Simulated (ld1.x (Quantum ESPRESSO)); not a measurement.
# Pseudopotential generation for Yb: TM, PBE

Task: generate the file, and judge it by its errors in other configurations, its logarithmic derivatives, its ghosts and its cutoff.

Program: ld1.x (Quantum ESPRESSO) 7.5. Reference atom: PBE, scalar-relativistic, spherical and spin-unpolarised. All values are calculated.

### 1 The atom and the settings

Typed settings, in words:

```
element                 : ytterbium (Yb, Z = 70)
type                    : norm-conserving Troullier–Martins (Kleinman–Bylander form)
frozen core             : [Xe]
valence charge          : 16
reference configuration : 4f13 5d1 6s2 6p0
partial waves           : 6s (bound): rc 3.20 bohr; 6p (bound, empty): rc 4.20 bohr; 5d (bound): rc 2.90 bohr; 4f (bound): rc 0.70 bohr
local potential         : all-electron potential smoothed inside 0.75 bohr (lloc = -1)
core correction         : not asked for
```

The outer shells as boxes (Hund's rule for the drawing; the calculation is spin-unpolarised):

```
[Xe] core
4f [↑↓][↑↓][↑↓][↑↓][↑↓][↑↓][↑ ]
5d [↑ ][  ][  ][  ][  ]
6s [↑↓]
6p [  ][  ][  ]
```

An earlier all-electron run gives the scale for the radii.

All-electron outer shells of the reference configuration (PBE, scalar-relativistic, ld1.x):

```tsv
shell	level (eV)	outermost node (bohr)	outermost maximum (bohr)
5s	-59.34	0.58	1.07
5p	-31.02	0.62	1.22
4f	-9.61	–	0.48
6s	-4.57	1.44	3.12
5d	-1.86	0.70	1.85
6p	-1.34	1.76	4.32
```

### 2 The generation run

File Yb.in:

```
 &input
   title='Yb', zed=70., rel=1, dft='PBE', iswitch=3,
   config='[Xe] 4f13 5d1 6s2 6p0',
   nld=4, rlderiv=4.55, eminld=-3.0, emaxld=5.0, deld=0.02
 /
 &inputp
   pseudotype=2, tm=.true., lloc=-1, rcloc=0.75,
   nlcc=.false.,
   file_pseudopw='Yb.UPF', file_wfcaegen='ae.wfc', file_wfcncgen='nc.wfc', file_beta='beta', file_chi='chi'
 /
4
6S  1  0   2.00   0.00  3.20  3.20  0.0
6P  2  1   0.00   0.00  4.20  4.20  0.0
5D  3  2   1.00   0.00  2.90  2.90  0.0
4F  4  3  13.00   0.00  0.70  0.70  0.0
 &test
   configts(1)='4f13 5d1 6s2 6p0'
 /
```

On the command line:

```
$ ld1.x < Yb.in > Yb.out
```

The output, Yb.out (without the banner and most projector matrices):

```text
     Program LD1 v.7.5
     --------------------------- All-electron run ----------------------------

     Yb
     scalar relativistic calculation

     atomic number is 70.00
     dft =PBE   lsd =0 sic =0 latt =0  beta=0.20 tr2=1.0E-14
     Exchange-correlation= PBE
                           (   1   4   3   4   0   0   0)
     mesh =1269 r(mesh) =  99.63413 a.u. xmin = -7.00 dx = 0.01250
     1 Ry =  13.60569312 eV, c = 137.03599908

     n l     nl                  e(Ry)          e(Ha)          e(eV)
     1 0     1S 1( 2.00)     -4501.9898     -2250.9949    -61252.6914
     2 0     2S 1( 2.00)      -763.1952      -381.5976    -10383.7998
     2 1     2P 1( 6.00)      -672.6237      -336.3119     -9151.5122
     3 0     3S 1( 2.00)      -172.4929       -86.2465     -2346.8857
     3 1     3P 1( 6.00)      -145.1964       -72.5982     -1975.4973
     4 0     4S 1( 2.00)       -34.3928       -17.1964      -467.9373
     4 1     4P 1( 6.00)       -25.4259       -12.7129      -345.9365
     3 2     3D 1(10.00)      -111.9848       -55.9924     -1523.6313
     5 0     5S 1( 2.00)        -4.3614        -2.1807       -59.3402
     5 1     5P 1( 6.00)        -2.2800        -1.1400       -31.0206
     4 2     4D 1(10.00)       -13.6277        -6.8139      -185.4145
     4 3     4F 1(13.00)        -0.7065        -0.3532        -9.6122
     5 2     5D 1( 1.00)        -0.1367        -0.0684        -1.8602
     6 0     6S 1( 2.00)        -0.3362        -0.1681        -4.5737
     6 1     6P 1( 0.00)        -0.0985        -0.0492        -1.3399

     final scf error:  5.9E-15 reached in  43 iterations

     Etot =  -28119.247771 Ry,  -14059.623885 Ha, -382581.856019 eV

     Ekin =   30648.239932 Ry,   15324.119966 Ha,  416990.547281 eV
     Encl =  -69189.898667 Ry,  -34594.949334 Ha, -941376.528475 eV
     Eh   =   11007.171217 Ry,    5503.585609 Ha,  149760.193735 eV
     Exc  =    -584.760254 Ry,    -292.380127 Ha,   -7956.068561 eV

     normalization and overlap integrals

     s(1S/1S) =  1.000000  <r> =   0.0197  <r2> =    0.0005  r(max) =   0.0123
     s(2S/2S) =  1.000000  <r> =   0.0833  <r2> =    0.0082  r(max) =   0.0708
     s(2P/2P) =  1.000000  <r> =   0.0741  <r2> =    0.0067  r(max) =   0.0572
     s(3S/3S) =  1.000000  <r> =   0.2167  <r2> =    0.0537  r(max) =   0.1997
     s(3P/3P) =  1.000000  <r> =   0.2162  <r2> =    0.0542  r(max) =   0.1972
     s(4S/4S) =  1.000000  <r> =   0.4875  <r2> =    0.2683  r(max) =   0.4557
     s(4P/4P) =  1.000000  <r> =   0.5176  <r2> =    0.3049  r(max) =   0.4790
     s(3D/3D) =  1.000000  <r> =   0.1961  <r2> =    0.0451  r(max) =   0.1595
     s(5S/5S) =  1.000000  <r> =   1.1919  <r2> =    1.6003  r(max) =   1.0661
     s(5P/5P) =  1.000000  <r> =   1.4158  <r2> =    2.2849  r(max) =   1.2232
     s(4D/4D) =  1.000000  <r> =   0.5585  <r2> =    0.3621  r(max) =   0.4912
     s(4F/4F) =  1.000000  <r> =   0.7408  <r2> =    0.7312  r(max) =   0.4790
     s(5D/5D) =  1.000000  <r> =   2.9074  <r2> =   10.8278  r(max) =   1.8478
     s(6S/6S) =  1.000000  <r> =   3.6914  <r2> =   15.5520  r(max) =   3.1237
     s(6P/6P) =  1.000000  <r> =   5.4270  <r2> =   34.2814  r(max) =   4.3232

     ------------------------ End of All-electron run ------------------------

     --------------------- Generating NC pseudopotential ---------------------

      Generating local potential from pseudized AE potential:
      Matching radius rcloc =   0.7500

      Local pseudo, rcloc= 0.742 Estimated cut-off energy=    45.00 Ry

      Wfc   6S  rcut= 3.163  Using Troullier-Martins method

      Wfc   6P  rcut= 4.164  Using Troullier-Martins method

      Wfc   5D  rcut= 2.934  Using Troullier-Martins method

      Wfc   4F  rcut= 0.706  Using Troullier-Martins method

     ------------------- End of pseudopotential generation -------------------

     [... the all-electron block is printed once more ...]


     Computing logarithmic derivative in   4.57348
     Computing logarithmic derivative in   4.57348
     Computing the partial wave expansion
     R is outside the sphere for l=    0 j= 0.00
     R is outside the sphere for l=    1 j= 0.00
     R is outside the sphere for l=    2 j= 0.00
     R is outside the sphere for l=    3 j= 0.00

     ---------------------- Testing the pseudopotential ----------------------

     Yb
     scalar relativistic calculation

     atomic number is 70.00   valence charge is 16.00
     dft =PBE   lsd =0 sic =0 latt =0  beta=0.20 tr2=1.0E-14
     mesh =1269 r(mesh) =  99.63413 xmin = -7.00 dx = 0.01250

     n l     nl             e AE (Ry)        e PS (Ry)    De AE-PS (Ry)
     4 3     4F   1(13.00)       -0.70649       -0.70589       -0.00060
     3 2     5D   1( 1.00)       -0.13672       -0.13672       -0.00000
     1 0     6S   1( 2.00)       -0.33616       -0.33616        0.00000
     2 1     6P   1( 0.00)       -0.09848       -0.09848        0.00000

     eps = 6.9E-15  iter = 19

     Etot =  -28119.247771 Ry,  -14059.623885 Ha, -382581.856019 eV
     Etotps =  -243.273425 Ry,    -121.636712 Ha,   -3309.903560 eV

     Ekin =     654.291527 Ry,     327.145763 Ha,    8902.089724 eV
     Encl =    -945.673110 Ry,    -472.836555 Ha,  -12866.538124 eV
     Ehrt =     242.501730 Ry,     121.250865 Ha,    3299.404121 eV
     Ecxc =     -30.770104 Ry,     -15.385052 Ha,    -418.648593 eV
     Epseu=    -163.623468 Ry,     -81.811734 Ha,   -2226.210688 eV

     ---------------------- End of pseudopotential test ----------------------
```

Run time: 4.2 s. Hardware: 1 thread of Neoverse-V1, shared host. (Generation and the later configuration tests together.)

All-electron and pseudo partial waves u(r) = r·R(r), from the program's wave files:

| r (bohr) | 5d AE | 5d PS | 6p AE | 6p PS |
| --- | --- | --- | --- | --- |
| 0.210 | 0.0395 | 0.0053 | -0.0404 | 0.0017 |
| 0.420 | -0.2384 | 0.0397 | 0.1048 | 0.0070 |
| 0.630 | -0.0819 | 0.1184 | -0.0145 | 0.0159 |
| 0.840 | 0.1685 | 0.2355 | -0.1406 | 0.0286 |
| 1.050 | 0.3652 | 0.3668 | -0.1857 | 0.0452 |
| 1.260 | 0.4913 | 0.4828 | -0.1645 | 0.0661 |
| 1.470 | 0.5613 | 0.5630 | -0.1051 | 0.0914 |
| 1.680 | 0.5925 | 0.6024 | -0.0290 | 0.1212 |
| 1.890 | 0.5987 | 0.6093 | 0.0506 | 0.1553 |
| 2.100 | 0.5897 | 0.5963 | 0.1266 | 0.1931 |
| 2.310 | 0.5719 | 0.5744 | 0.1957 | 0.2336 |
| 2.520 | 0.5492 | 0.5497 | 0.2565 | 0.2754 |
| 2.730 | 0.5243 | 0.5243 | 0.3088 | 0.3165 |
| 2.940 | 0.4984 | 0.4984 | 0.3526 | 0.3549 |
| 3.150 | 0.4722 | 0.4722 | 0.3885 | 0.3887 |
| 3.360 | 0.4460 | 0.4460 | 0.4170 | 0.4167 |
| 3.570 | 0.4201 | 0.4201 | 0.4384 | 0.4383 |
| 3.780 | 0.3947 | 0.3947 | 0.4535 | 0.4535 |
| 3.990 | 0.3700 | 0.3700 | 0.4631 | 0.4631 |
| 4.200 | 0.3460 | 0.3460 | 0.4676 | 0.4676 |
| 4.410 | 0.3229 | 0.3229 | 0.4680 | 0.4680 |
| 4.620 | 0.3009 | 0.3009 | 0.4648 | 0.4648 |
| 4.830 | 0.2799 | 0.2799 | 0.4587 | 0.4587 |
| 5.040 | 0.2601 | 0.2601 | 0.4502 | 0.4502 |
| 5.250 | 0.2415 | 0.2415 | 0.4399 | 0.4399 |
| 5.460 | 0.2241 | 0.2241 | 0.4282 | 0.4282 |

(Part 1 of 2 ends here.)
